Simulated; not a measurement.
# Li + FNa (NaLiF) radical: an exchange reaction of three atoms

A grid of calculations on Li + FNa (the system Li + FNa), spin multiplicity 2, to see where the energy is lowest and how it rises around there.

Computed with an electronic-structure code. Level: UKS PBE0-D4/def2-TZVPD.

### 1 The part Li radical alone

input.yaml reads:

```yaml
crystal:
  periodic: [false, false, false]
  atoms:
    - { symbol: Li, position_ang: [0.0, 0.0, 0.0] }
magnetization:
  spin_polarized: true
  initial_magnetization: 1
basis:
  gaussian: { orbitals: def2-TZVPD }
hamiltonian:
  xc: pbe0
```

Command:

```sh
$ dft run input.yaml --threads 1 --pin off --max-ram 2560MiB --backend cpu --events-out ev --progress --plain --runs-dir out
```

The program printed:

```text
Warning: RAYON_NUM_THREADS=1 ignored (pool sized by the plan → 1); use --threads N
Engine: dft, aarch64-unknown-linux-gnu
Functional definition: PBE0
  parameter a = 0.25
  parameter kappa = 0.804
  parameter beta = 0.06672455060314922
  exchange = (1 - a)*pbe_x(kappa = kappa, mu = beta*pi^2/3) + a*exact_x
  correlation = pbe_c(beta = beta)
132 factors; their error is unknown
mean field evaluation 1: about -203.1821 eV, gradient 4.1e-1 eV
mean field evaluation 2: about -203.1885 eV, gradient 9.5e-2 eV
mean field evaluation 4: about -203.1888 eV, gradient 7.9e-3 eV
mean field evaluation 8: about -203.1888 eV, gradient 3.1e-6 eV
mean field -203.18877923 eV, -7.4670499104 hartree, gradient 3.2e-6 eV, S^2 0.750001; 0 other end points of the search recorded, 0 dependent functions left out
reference -203.18880412 eV, -7.4670508251 hartree; 2, 1 occupied and 15, 16 virtual orbitals, 132 factors
Total energy: -203.18880412 eV, -7.4670508251 hartree
```

Wall time 0.2 s (1 thread of Arm Neoverse V2, shared host); peak memory 0.066 GiB.

### 2 The part NaF alone

input.yaml reads:

```yaml
crystal:
  periodic: [false, false, false]
  atoms:
    - { symbol: F, position_ang: [0.0, 0.0, 0.0] }
    - { symbol: Na, position_ang: [2.26, 0.0, 0.0] }
basis:
  gaussian: { orbitals: def2-TZVPD }
hamiltonian:
  xc: pbe0
  dispersion: d4
output:
  forces: true
relax:
  f_tol: 0.003
  max_steps: 120
```

Command:

```sh
$ dft run input.yaml --threads 1 --pin off --max-ram 2560MiB --backend cpu --events-out ev --progress --plain --runs-dir out
```

The program printed, cut to the lines that bear on the results:

```text
Warning: RAYON_NUM_THREADS=1 ignored (pool sized by the plan → 1); use --threads N
[...]
[... 1 set-up line as earlier in the session ...]
[...]
527 factors; their error is unknown
[...]
mean field -7129.66031831 eV, -262.0101840406 hartree, gradient 4.8e-5 eV, S^2 0.000000; 0 other end points of the search recorded, 0 dependent functions left out
[...]
reference -7129.66034706 eV, -262.0101850971 hartree; 10, 10 occupied and 65, 65 virtual orbitals, 527 factors
relax step   1: F+E_penalty+E_count = -7129.66817057 eV  Δ(F+E_penalty+E_count) = +0.000e0 eV  max|allowed force component| = 1.699e0 eV/Å  Δτ_max = 0.0000 Å  (28 SCF iters, accepted)
[...]
relax step   4: F+E_penalty+E_count = -7130.02671910 eV  Δ(F+E_penalty+E_count) = -6.201e-3 eV  max|allowed force component| = 4.532e-2 eV/Å  Δτ_max = 0.0197 Å  (28 SCF iters, accepted)
[...]
relax step   5: F+E_penalty+E_count = -7130.02681330 eV  Δ(F+E_penalty+E_count) = -9.420e-5 eV  max|allowed force component| = 6.321e-4 eV/Å  Δτ_max = 0.0021 Å  (20 SCF iters, accepted)
527 factors; their error is unknown
mean field -7130.01918693 eV, -262.0233722192 hartree, gradient 6.7e-5 eV, S^2 0.000000; 1 other end points of the search recorded, 0 dependent functions left out
[...]
reference -7130.01921262 eV, -262.0233731633 hartree; 10, 10 occupied and 65, 65 virtual orbitals, 527 factors
Total energy: -7130.02683899 eV, -262.0236534271 hartree
Atom 0 at     0.164481    -0.000000     0.000000 Å, force     0.000632     0.000000    -0.000000 eV/Å
Atom 1 at     2.095519     0.000000    -0.000000 Å, force    -0.000632     0.000000     0.000000 eV/Å
Dipole moment:     1.676458    -0.000000    -0.000000 e Å
```

Wall time 6.2 s (1 thread of Arm Neoverse V2, shared host); peak memory 0.12 GiB.

Energy and force along the way:

| step | energy from step 1 (eV) | largest force component (eV/Å) |
| --- | --- | --- |
| 1 | 0.0000 | 1.6993 |
| 2 | -0.3295 | 0.6989 |
| 3 | -0.3523 | 0.3475 |
| 4 | -0.3585 | 0.0453 |
| 5 | -0.3586 | 0.0006 |

The bond:

| bond | before (Å) | after (Å) | change (Å) |
| --- | --- | --- | --- |
| F1–Na2 | 2.260 | 1.931 | -0.329 |

### 3 Setting up the map

- distance Li1–F2: 10 values from 1.504 to 3.904 Å
- distance F2–Na3: 10 values from 1.808 to 4.208 Å

Nothing else is relaxed (the angle Li1–F2–Na3 is fixed at 180 degrees). Energies count from Li far from the relaxed FNa (each part in its own basis).

Below, 3 of the grid's runs; all are launched alike.

### 4 The run at distance Li1–F2 = 1.844 Å, distance F2–Na3 = 1.946 Å

input.yaml reads:

```yaml
crystal:
  periodic: [false, false, false]
  atoms:
    - { symbol: Li, position_ang: [-1.844, 0.0, 0.0] }
    - { symbol: F, position_ang: [0.0, 0.0, 0.0] }
    - { symbol: Na, position_ang: [1.946, 0.0, 0.0] }
magnetization:
  spin_polarized: true
  initial_magnetization: 1
basis:
  gaussian: { orbitals: def2-TZVPD }
hamiltonian:
  xc: pbe0
  dispersion: d4
output:
  forces: true
```

Command:

```sh
$ dft run input.yaml --threads 1 --pin off --max-ram 2560MiB --backend cpu --events-out ev --progress --plain --runs-dir out
```

The program printed, cut to the lines that bear on the results:

```text
Warning: RAYON_NUM_THREADS=1 ignored (pool sized by the plan → 1); use --threads N
[...]
[... 1 set-up line as earlier in the session ...]
[...]
692 factors; their error is unknown
[...]
mean field -7334.85579251 eV, -269.5509786308 hartree, gradient 1.5e-5 eV, S^2 0.750164; 2 other end points of the search recorded, 0 dependent functions left out
[...]
reference -7334.85582528 eV, -269.5509798352 hartree; 12, 11 occupied and 80, 81 virtual orbitals, 692 factors
Total energy: -7334.87478057 eV, -269.5516764293 hartree
Atom 0 at    -1.844000     0.000000     0.000000 Å, force     1.194057    -0.000000     0.000000 eV/Å
Atom 1 at     0.000000     0.000000     0.000000 Å, force    -1.823967     0.000000    -0.000000 eV/Å
Atom 2 at     1.946000     0.000000     0.000000 Å, force     0.629910    -0.000000     0.000000 eV/Å
Dipole moment:     0.243451     0.000000     0.000000 e Å
```

It took 5.8 s on 1 thread of Arm Neoverse V2, shared host; peak memory 0.17 GiB.

Energy on the map's scale: −160 kJ/mol.

### 5 Point distance Li1–F2 = 3.563 Å, distance F2–Na3 = 1.946 Å

Changes to input.yaml since step 4:

```diff
@@ -3,3 +3,3 @@
   atoms:
-    - { symbol: Li, position_ang: [-1.844, 0.0, 0.0] }
+    - { symbol: Li, position_ang: [-3.563, 0.0, 0.0] }
     - { symbol: F, position_ang: [0.0, 0.0, 0.0] }
```

Command:

```sh
$ dft run input.yaml --threads 1 --pin off --max-ram 2560MiB --backend cpu --events-out ev --progress --plain --runs-dir out
```

The program printed, cut to the lines that bear on the results:

```text
Warning: RAYON_NUM_THREADS=1 ignored (pool sized by the plan → 1); use --threads N
[...]
[... 1 set-up line as earlier in the session ...]
[...]
692 factors; their error is unknown
[...]
mean field -7333.40605966 eV, -269.4977019313 hartree, gradient 2.1e-5 eV, S^2 0.750033; 2 other end points of the search recorded, 0 dependent functions left out
[...]
reference -7333.40611522 eV, -269.4977039730 hartree; 12, 11 occupied and 80, 81 virtual orbitals, 692 factors
Total energy: -7333.44311003 eV, -269.4990635073 hartree
Atom 0 at    -3.563000     0.000000     0.000000 Å, force     0.258141     0.000000    -0.000000 eV/Å
Atom 1 at     0.000000     0.000000     0.000000 Å, force    -0.162038    -0.000000     0.000000 eV/Å
Atom 2 at     1.946000     0.000000     0.000000 Å, force    -0.096103     0.000000    -0.000000 eV/Å
Dipole moment:     2.163270    -0.000000    -0.000000 e Å
```

Run time: 4.6 s. Hardware: 1 thread of Arm Neoverse V2, shared host; peak memory 0.17 GiB.

Energy on the map's scale: −22 kJ/mol.

### 6 Grid point distance Li1–F2 = 1.642 Å, distance F2–Na3 = 2.148 Å

input.yaml reads:

```yaml
crystal:
  periodic: [false, false, false]
  atoms:
    - { symbol: Li, position_ang: [-1.642, 0.0, 0.0] }
    - { symbol: F, position_ang: [0.0, 0.0, 0.0] }
    - { symbol: Na, position_ang: [2.148, 0.0, 0.0] }
magnetization:
  spin_polarized: true
  initial_magnetization: 1
basis:
  gaussian: { orbitals: def2-TZVPD }
hamiltonian:
  xc: pbe0
  dispersion: d4
output:
  forces: true
```

Command:

```sh
$ dft run input.yaml --threads 1 --pin off --max-ram 2560MiB --backend cpu --events-out ev --progress --plain --runs-dir out
```

The program printed, cut to the lines that bear on the results:

```text
Warning: RAYON_NUM_THREADS=1 ignored (pool sized by the plan → 1); use --threads N
[...]
[... 1 set-up line as earlier in the session ...]
[...]
692 factors; their error is unknown
[...]
mean field -7335.02255206 eV, -269.5571069312 hartree, gradient 8.1e-5 eV, S^2 0.750133; 2 other end points of the search recorded, 0 dependent functions left out
[...]
reference -7335.02258492 eV, -269.5571081390 hartree; 12, 11 occupied and 80, 81 virtual orbitals, 692 factors
Total energy: -7335.04152042 eV, -269.5578040058 hartree
Atom 0 at    -1.642000     0.000000     0.000000 Å, force     0.170542     0.000000    -0.000000 eV/Å
Atom 1 at     0.000000     0.000000     0.000000 Å, force     0.196024    -0.000000     0.000000 eV/Å
Atom 2 at     2.148000     0.000000     0.000000 Å, force    -0.366566     0.000000    -0.000000 eV/Å
Dipole moment:    -0.387564    -0.000000    -0.000000 e Å
```

Run time: 6.5 s. Hardware: 1 thread of Arm Neoverse V2, shared host; peak memory 0.17 GiB.

That is −176 kJ/mol from the zero.

### 7 The map

100 points were computed. Energies in kJ/mol, from Li far from the relaxed FNa (each part in its own basis):

```csv
"distance F2–Na3 (Å) ↓, distance Li1–F2 (Å) →",1.504,1.642,1.844,2.079,2.340,2.622,2.921,3.235,3.563,3.904
4.208,−104,−104,−72,−18,42,95,141,178,207,230
3.867,−108,−109,−77,−24,34,85,128,163,190,211
3.539,−114,−115,−84,−32,22,70,111,144,168,187
3.225,−122,−123,−93,−44,6,51,89,119,141,157
2.926,−132,−134,−107,−62,−16,26,61,88,107,121
2.644,−144,−148,−124,−83,−41,−3,29,52,69,81
2.383,−156,−163,−143,−106,−67,−33,−5,16,29,38
2.148,−167,−176,−159,−126,−90,−59,−35,−17,−6,2
1.946,−163,−174,−160,−129,−97,−70,−47,−32,−22,−15
1.808,−140,−153,−141,−112,−82,−56,−36,−21,−12,−5
```

On the same grid, largest force on an atom (eV/Å):

```csv
"distance F2–Na3 (Å) ↓, distance Li1–F2 (Å) →",1.504,1.642,1.844,2.079,2.340,2.622,2.921,3.235,3.563,3.904
4.208,1.31,0.90,2.16,2.47,2.18,1.80,1.40,1.06,0.79,0.58
3.867,1.38,0.89,2.14,2.43,2.05,1.71,1.32,0.99,0.73,0.66
3.539,1.47,0.86,2.11,2.30,1.92,1.62,1.24,0.92,0.79,0.86
3.225,1.59,0.81,2.02,2.15,1.78,1.51,1.15,0.95,1.03,1.11
2.926,1.76,0.73,1.85,1.99,1.63,1.40,1.10,1.20,1.30,1.39
2.644,1.92,0.54,1.67,1.84,1.49,1.27,1.23,1.37,1.49,1.59
2.383,2.25,0.66,1.49,1.69,1.37,1.25,1.40,1.53,1.65,1.74
2.148,2.13,0.37,1.32,1.54,1.24,1.01,1.13,1.25,1.33,1.37
1.946,2.02,0.79,1.82,1.89,1.43,1.07,0.66,0.40,0.26,0.17
1.808,2.72,2.60,3.58,3.66,3.21,2.88,2.52,2.26,2.10,2.00
```

### 8 What came out

| quantity | value |
| --- | --- |
| lowest point | distance Li1–F2 = 1.642 Å, distance F2–Na3 = 2.148 Å, −176 kJ/mol |
| highest computed point | distance Li1–F2 = 3.904 Å, distance F2–Na3 = 4.208 Å, 406 kJ/mol above the lowest |
| largest force on an atom (eV/Å) | 0.17 at distance Li1–F2 = 3.904 Å, distance F2–Na3 = 1.946 Å to 3.66 at distance Li1–F2 = 2.079 Å, distance F2–Na3 = 1.808 Å; 0.37 at the lowest point |
| time for the whole task | 9.8 min on 1 thread, shared host |

The lowest computed point is at distance Li1–F2 = 1.642 Å, distance F2–Na3 = 2.148 Å, −176 kJ/mol from Li far from the relaxed FNa (each part in its own basis). No other kind of well shows on this grid. The highest computed point, distance Li1–F2 = 3.904 Å, distance F2–Na3 = 4.208 Å, lies 406 kJ/mol above the lowest. Round the minimum the two coordinates are nearly uncoupled.
